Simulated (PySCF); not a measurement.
# MoSCl₄− (doublet): EPR parameters

What do calculations give for the EPR parameters of MoSCl₄− (doublet) (`[S]=[Mo-]([Cl])([Cl])([Cl])[Cl]`)?

Computed with PySCF 2.14.0 and routines of our own; the level stands in each step. Atoms count from 0.

## 1. The starting structure

6 atoms, charge -1, multiplicity 2; geometry from: GFN2-xTB.

## 2. Optimising the geometry at PBE0-D3(BJ)/def2-SVP

The job: settings as JSON, then the geometry in Å.

```
{"job": {"xc": "PBE0", "basis": "def2-SVP", "d3": "d3bj", "grid": 1, "maxiter": 30, "shake": 0.03, "kind": "geom"}, "charge": -1, "multiplicity": 2}
Mo     0.062670    -0.078870     0.134100
S     -0.013430    -0.021400     2.269270
Cl     2.176240     0.009010    -0.636680
Cl     0.084790     2.251220    -0.594170
Cl    -2.246230    -0.027870    -0.633750
Cl    -0.000920    -2.228110    -0.608060
```

Command:

```console
$ OMP_NUM_THREADS=1 python heavy_run.py task.json out
```

This one command runs all jobs of the session in turn.

What it wrote:

```text
step   0  E = -2306.07757858  max force = 0.041342
step   1  E = -2306.08647404  max force = 0.009055
step   2  E = -2306.08721419  max force = 0.002834
step   3  E = -2306.08733120  max force = 0.000874
step   4  E = -2306.08736323  max force = 0.000443
step   5  E = -2306.08736936  max force = 0.000083
optimisation converged
```

It took 2 min on 1 thread of Arm Neoverse V2, shared host; peak memory 0.55 GiB.

Step by step:

```csv
step,energy from step 0 (eV),largest force component (eV/Å)
0,0.0000,2.1259
1,-0.2421,0.4656
2,-0.2622,0.1457
3,-0.2654,0.0449
4,-0.2663,0.0228
5,-0.2664,0.0043
```

Distances of close pairs at the start and the end, largest changes first:

```csv
bond,before (Å),after (Å),change (Å)
Mo0–Cl2,2.251,2.349,+0.098
Mo0–Cl3,2.441,2.349,-0.092
Mo0–Cl4,2.434,2.349,-0.085
Mo0–Cl5,2.275,2.349,+0.074
Mo0–S1,2.137,2.088,-0.049
```

The next job starts from the end point, and lists it.

```csv
at the end point,value
point group (found at 0.08 Å tolerance),C4v
"rotational constants (GHz, main isotopes)","0.914, 0.914, 0.710"
⟨S²⟩,0.768
```

## 3. EPR parameters: PBE0/pcH-1 Mo:dyall-v2z S:us-pcH-1 Cl:us-pcH-1, spin–orbit

The job: settings as JSON, then the geometry in Å.

```
{"job": {"kind": "hepr", "xc": "PBE0", "basis": {"default": "pcH-1", "Mo": "dyall-v2z", "S": "us-pcH-1", "Cl": "us-pcH-1"}, "rel": "so"}, "charge": -1, "multiplicity": 2}
Mo     0.010280    -0.016068     0.078221
S      0.002795    -0.013939     2.166166
Cl     2.267997    -0.016523    -0.570930
Cl     0.012507     2.238751    -0.579987
Cl    -2.242590    -0.016292    -0.585822
Cl     0.012131    -2.271950    -0.576937
```

With the program's defaults for keys left out, this is: PBE0/pcH-1 Mo:dyall-v2z S:us-pcH-1 Cl:us-pcH-1 EPR parameters from three collinear SCF solutions, X2C with spin-orbit coupling, screened-nuclear two-electron part, Gaussian nuclei, gas phase.

What it wrote:

```text
spin-free SCF
start: lowest of 5 solutions in x2c-SVPall, at 0.0000 0.0000 0.0000 0.0000 0.0000 Eh above it
final grid: 73136 points
cycle   1  E = -6293.5893827488  dE = -8.790e-01  |g| = 1.325e+00  |ddm| = 8.940e-01
cycle   2  E = -6293.5830596700  dE =  6.323e-03  |g| = 1.686e-01  |ddm| = 1.178e-01
cycle   3  E = -6293.4519155016  dE =  1.311e-01  |g| = 6.049e-01  |ddm| = 4.632e-01
cycle   4  E = -6293.5883154102  dE = -1.364e-01  |g| = 6.946e-02  |ddm| = 4.135e-01
cycle   5  E = -6293.5904502754  dE = -2.135e-03  |g| = 1.769e-02  |ddm| = 6.035e-02
cycle   6  E = -6293.5906091391  dE = -1.589e-04  |g| = 6.604e-03  |ddm| = 1.728e-02
cycle   7  E = -6293.5906282972  dE = -1.916e-05  |g| = 3.952e-04  |ddm| = 5.518e-03
cycle   8  E = -6293.5906283761  dE = -7.893e-08  |g| = 8.606e-05  |ddm| = 4.223e-04
cycle   9  E = -6293.5906283963  dE = -2.024e-08  |g| = 5.551e-05  |ddm| = 2.454e-04
cycle  10  E = -6293.5906284082  dE = -1.183e-08  |g| = 3.471e-05  |ddm| = 2.255e-04
cycle  11  E = -6293.5906284140  dE = -5.861e-09  |g| = 2.030e-05  |ddm| = 2.263e-04
converged SCF energy = -6293.5906284140
two-component SCF, magnetisation along principal axis 1
cycle   1  E = -6293.3716225185  dE = -6.293e+03  |FDS-SDF| = 4.837e+01
cycle   2  E = -6293.8543102062  dE = -4.827e-01  |FDS-SDF| = 1.797e-01
cycle   3  E = -6293.8546055492  dE = -2.953e-04  |FDS-SDF| = 7.328e-03
cycle   4  E = -6293.8546411594  dE = -3.561e-05  |FDS-SDF| = 6.496e-03
cycle   5  E = -6293.8546509102  dE = -9.751e-06  |FDS-SDF| = 5.162e-03
cycle   6  E = -6293.8546653587  dE = -1.445e-05  |FDS-SDF| = 2.452e-03
cycle   7  E = -6293.8546764418  dE = -1.108e-05  |FDS-SDF| = 1.014e-03
cycle   8  E = -6293.8546799579  dE = -3.516e-06  |FDS-SDF| = 7.397e-04
cycle   9  E = -6293.8546814352  dE = -1.477e-06  |FDS-SDF| = 4.050e-04
cycle  10  E = -6293.8546823078  dE = -8.727e-07  |FDS-SDF| = 1.418e-04
cycle  11  E = -6293.8546823647  dE = -5.684e-08  |FDS-SDF| = 7.585e-05
cycle  12  E = -6293.8546823845  dE = -1.982e-08  |FDS-SDF| = 3.473e-05
converged, E = -6293.8546823845
two-component SCF, magnetisation along principal axis 2
cycle   1  E = -6293.3716225183  dE = -6.293e+03  |FDS-SDF| = 4.837e+01
cycle   2  E = -6293.8543102063  dE = -4.827e-01  |FDS-SDF| = 1.797e-01
cycle   3  E = -6293.8546055494  dE = -2.953e-04  |FDS-SDF| = 7.328e-03
cycle   4  E = -6293.8546411597  dE = -3.561e-05  |FDS-SDF| = 6.496e-03
cycle   5  E = -6293.8546509106  dE = -9.751e-06  |FDS-SDF| = 5.162e-03
cycle   6  E = -6293.8546653589  dE = -1.445e-05  |FDS-SDF| = 2.452e-03
cycle   7  E = -6293.8546764423  dE = -1.108e-05  |FDS-SDF| = 1.014e-03
cycle   8  E = -6293.8546799583  dE = -3.516e-06  |FDS-SDF| = 7.397e-04
cycle   9  E = -6293.8546814355  dE = -1.477e-06  |FDS-SDF| = 4.050e-04
cycle  10  E = -6293.8546823080  dE = -8.724e-07  |FDS-SDF| = 1.418e-04
cycle  11  E = -6293.8546823652  dE = -5.720e-08  |FDS-SDF| = 7.585e-05
cycle  12  E = -6293.8546823849  dE = -1.966e-08  |FDS-SDF| = 3.473e-05
converged, E = -6293.8546823849
two-component SCF, magnetisation along principal axis 3
cycle   1  E = -6293.3716225184  dE = -6.293e+03  |FDS-SDF| = 4.837e+01
cycle   2  E = -6293.8543100936  dE = -4.827e-01  |FDS-SDF| = 1.797e-01
cycle   3  E = -6293.8546055166  dE = -2.954e-04  |FDS-SDF| = 7.334e-03
cycle   4  E = -6293.8546409416  dE = -3.542e-05  |FDS-SDF| = 6.508e-03
cycle   5  E = -6293.8546505419  dE = -9.600e-06  |FDS-SDF| = 5.163e-03
cycle   6  E = -6293.8546647212  dE = -1.418e-05  |FDS-SDF| = 2.446e-03
cycle   7  E = -6293.8546752076  dE = -1.049e-05  |FDS-SDF| = 9.727e-04
cycle   8  E = -6293.8546782149  dE = -3.007e-06  |FDS-SDF| = 6.987e-04
cycle   9  E = -6293.8546793640  dE = -1.149e-06  |FDS-SDF| = 3.650e-04
cycle  10  E = -6293.8546799840  dE = -6.200e-07  |FDS-SDF| = 1.246e-04
cycle  11  E = -6293.8546800227  dE = -3.866e-08  |FDS-SDF| = 6.475e-05
cycle  12  E = -6293.8546800355  dE = -1.287e-08  |FDS-SDF| = 2.843e-05
converged, E = -6293.8546800355

g tensor 1.92287 1.92288 1.97623   isotropic 1.94066

Hyperfine (MHz)
atom isotope      a_iso        A1        A2        A3
  0   95Mo      130.62      93.40      93.40     205.07
  1    33S       -3.96      -8.37      -8.37       4.86
  2   35Cl        0.63     -14.06      -0.70      16.65
  3   35Cl        0.63     -14.06      -0.71      16.65
  4   35Cl        0.62     -14.07      -0.71      16.65
  5   35Cl        0.63     -14.06      -0.71      16.65

Field gradients (au) and densities at the nuclei (bohr^-3)
atom        Vxx        Vyy        Vzz        centre      nuclear mean
  0 Mo    -1.0818    -1.0825     2.1643      89399.182      87979.289
  1 S      0.1526     0.1527    -0.3053       2912.524       2909.889
  2 Cl    -0.3604    -1.2649     1.6253       3551.944       3547.866
  3 Cl    -0.3604    -1.2653     1.6257       3551.944       3547.866
  4 Cl    -0.3601    -1.2652     1.6253       3551.944       3547.866
  5 Cl    -0.3602    -1.2650     1.6253       3551.944       3547.866
without picture change
  0 Mo                           2.2701                    173377.497
```

Run time: 11 min. Hardware: 1 thread of Arm Neoverse V2, shared host; peak memory 1.6 GiB.

From this job:

```csv
quantity,value
g(iso),1.9407
```

Mulliken spin populations:

```csv
atom,value (e)
Mo0,1.09
S1,-0.19
Cl2,0.03
Cl3,0.03
Cl4,0.03
Cl5,0.03
```

## 4. EPR parameters: PBE0/pcH-1 Mo:dyall-v2z S:us-pcH-1 Cl:us-pcH-1, spin-free

The job: settings as JSON, then the geometry in Å.

```
{"job": {"kind": "hepr", "xc": "PBE0", "basis": {"default": "pcH-1", "Mo": "dyall-v2z", "S": "us-pcH-1", "Cl": "us-pcH-1"}, "rel": "sf"}, "charge": -1, "multiplicity": 2}
Mo     0.010280    -0.016068     0.078221
S      0.002795    -0.013939     2.166166
Cl     2.267997    -0.016523    -0.570930
Cl     0.012507     2.238751    -0.579987
Cl    -2.242590    -0.016292    -0.585822
Cl     0.012131    -2.271950    -0.576937
```

Method: PBE0/pcH-1 Mo:dyall-v2z S:us-pcH-1 Cl:us-pcH-1 EPR parameters from three collinear SCF solutions, X2C without spin-orbit coupling, Gaussian nuclei, gas phase.

What it wrote:

```text
spin-free SCF
start: lowest of 5 solutions in x2c-SVPall, at 0.0000 0.0000 0.0000 0.0000 0.0000 Eh above it
final grid: 73136 points
cycle   1  E = -6293.5893827488  dE = -8.790e-01  |g| = 1.325e+00  |ddm| = 8.940e-01
cycle   2  E = -6293.5830596700  dE =  6.323e-03  |g| = 1.686e-01  |ddm| = 1.178e-01
cycle   3  E = -6293.4519155016  dE =  1.311e-01  |g| = 6.049e-01  |ddm| = 4.632e-01
cycle   4  E = -6293.5883154102  dE = -1.364e-01  |g| = 6.946e-02  |ddm| = 4.135e-01
cycle   5  E = -6293.5904502754  dE = -2.135e-03  |g| = 1.769e-02  |ddm| = 6.035e-02
cycle   6  E = -6293.5906091391  dE = -1.589e-04  |g| = 6.604e-03  |ddm| = 1.728e-02
cycle   7  E = -6293.5906282972  dE = -1.916e-05  |g| = 3.952e-04  |ddm| = 5.518e-03
cycle   8  E = -6293.5906283761  dE = -7.893e-08  |g| = 8.606e-05  |ddm| = 4.223e-04
cycle   9  E = -6293.5906283963  dE = -2.024e-08  |g| = 5.551e-05  |ddm| = 2.454e-04
cycle  10  E = -6293.5906284082  dE = -1.183e-08  |g| = 3.471e-05  |ddm| = 2.255e-04
cycle  11  E = -6293.5906284140  dE = -5.861e-09  |g| = 2.030e-05  |ddm| = 2.263e-04
converged SCF energy = -6293.5906284140
two-component SCF, magnetisation along principal axis 1
cycle   1  E = -6293.5906284170  dE = -6.294e+03  |FDS-SDF| = 2.871e-05
cycle   2  E = -6293.5906284165  dE =  5.139e-10  |FDS-SDF| = 6.510e-05
converged, E = -6293.5906284165
two-component SCF, magnetisation along principal axis 2
cycle   1  E = -6293.5906284170  dE = -6.294e+03  |FDS-SDF| = 2.871e-05
cycle   2  E = -6293.5906284164  dE =  5.302e-10  |FDS-SDF| = 6.510e-05
converged, E = -6293.5906284164
two-component SCF, magnetisation along principal axis 3
cycle   1  E = -6293.5906284170  dE = -6.294e+03  |FDS-SDF| = 2.871e-05
cycle   2  E = -6293.5906284165  dE =  5.211e-10  |FDS-SDF| = 6.510e-05
converged, E = -6293.5906284165

g tensor 2.00231 2.00231 2.00262   isotropic 2.00241

Hyperfine (MHz)
atom isotope      a_iso        A1        A2        A3
  0   95Mo      113.45      81.17      81.17     178.01
  1    33S       -3.39      -7.47      -7.47       4.78
  2   35Cl       -0.18     -13.52      -4.97      17.94
  3   35Cl       -0.19     -13.52      -4.97      17.94
  4   35Cl       -0.19     -13.53      -4.98      17.95
  5   35Cl       -0.18     -13.52      -4.97      17.94

Field gradients (au) and densities at the nuclei (bohr^-3)
atom        Vxx        Vyy        Vzz        centre      nuclear mean
  0 Mo    -1.0845    -1.0852     2.1697      89379.584      87959.670
  1 S      0.1540     0.1542    -0.3082       2912.533       2909.898
  2 Cl    -0.3597    -1.2662     1.6260       3551.957       3547.880
  3 Cl    -0.3597    -1.2666     1.6263       3551.957       3547.880
  4 Cl    -0.3594    -1.2666     1.6259       3551.957       3547.880
  5 Cl    -0.3595    -1.2664     1.6259       3551.957       3547.880
without picture change
  0 Mo                           2.2764                    173380.335
```

It took 4.1 min on 1 thread of Arm Neoverse V2, shared host; peak memory 1.5 GiB.

In short:

```csv
quantity,value
g(iso),2.0024
```

## 5. Summary of results

```
                                                                   quantity                                           value
                                                                point group                                             C4v
                                       rotational constants (main isotopes)                            0.91, 0.91, 0.71 GHz
g(iso) (step 3, PBE0/pcH-1 Mo:dyall-v2z S:us-pcH-1 Cl:us-pcH-1, spin–orbit)                                          1.9407
a(iso) (step 3, PBE0/pcH-1 Mo:dyall-v2z S:us-pcH-1 Cl:us-pcH-1, spin–orbit)   95Mo Mo0 130.6, 33S S1 -4.0, 35Cl Cl2 0.6 MHz
 g(iso) (step 4, PBE0/pcH-1 Mo:dyall-v2z S:us-pcH-1 Cl:us-pcH-1, spin-free)                                          2.0024
 a(iso) (step 4, PBE0/pcH-1 Mo:dyall-v2z S:us-pcH-1 Cl:us-pcH-1, spin-free)  95Mo Mo0 113.5, 33S S1 -3.4, 35Cl Cl3 -0.2 MHz
```

**Reading.** The start was shaken at random, so part of the energy gained undoes that. Over 5 steps the energy fell by 0.266 eV; of the close pairs, Mo0–Cl2 changed most, 2.251 to 2.349 Å. Without spin-orbit coupling g stays near the free electron's, so those rows hold no g shift.
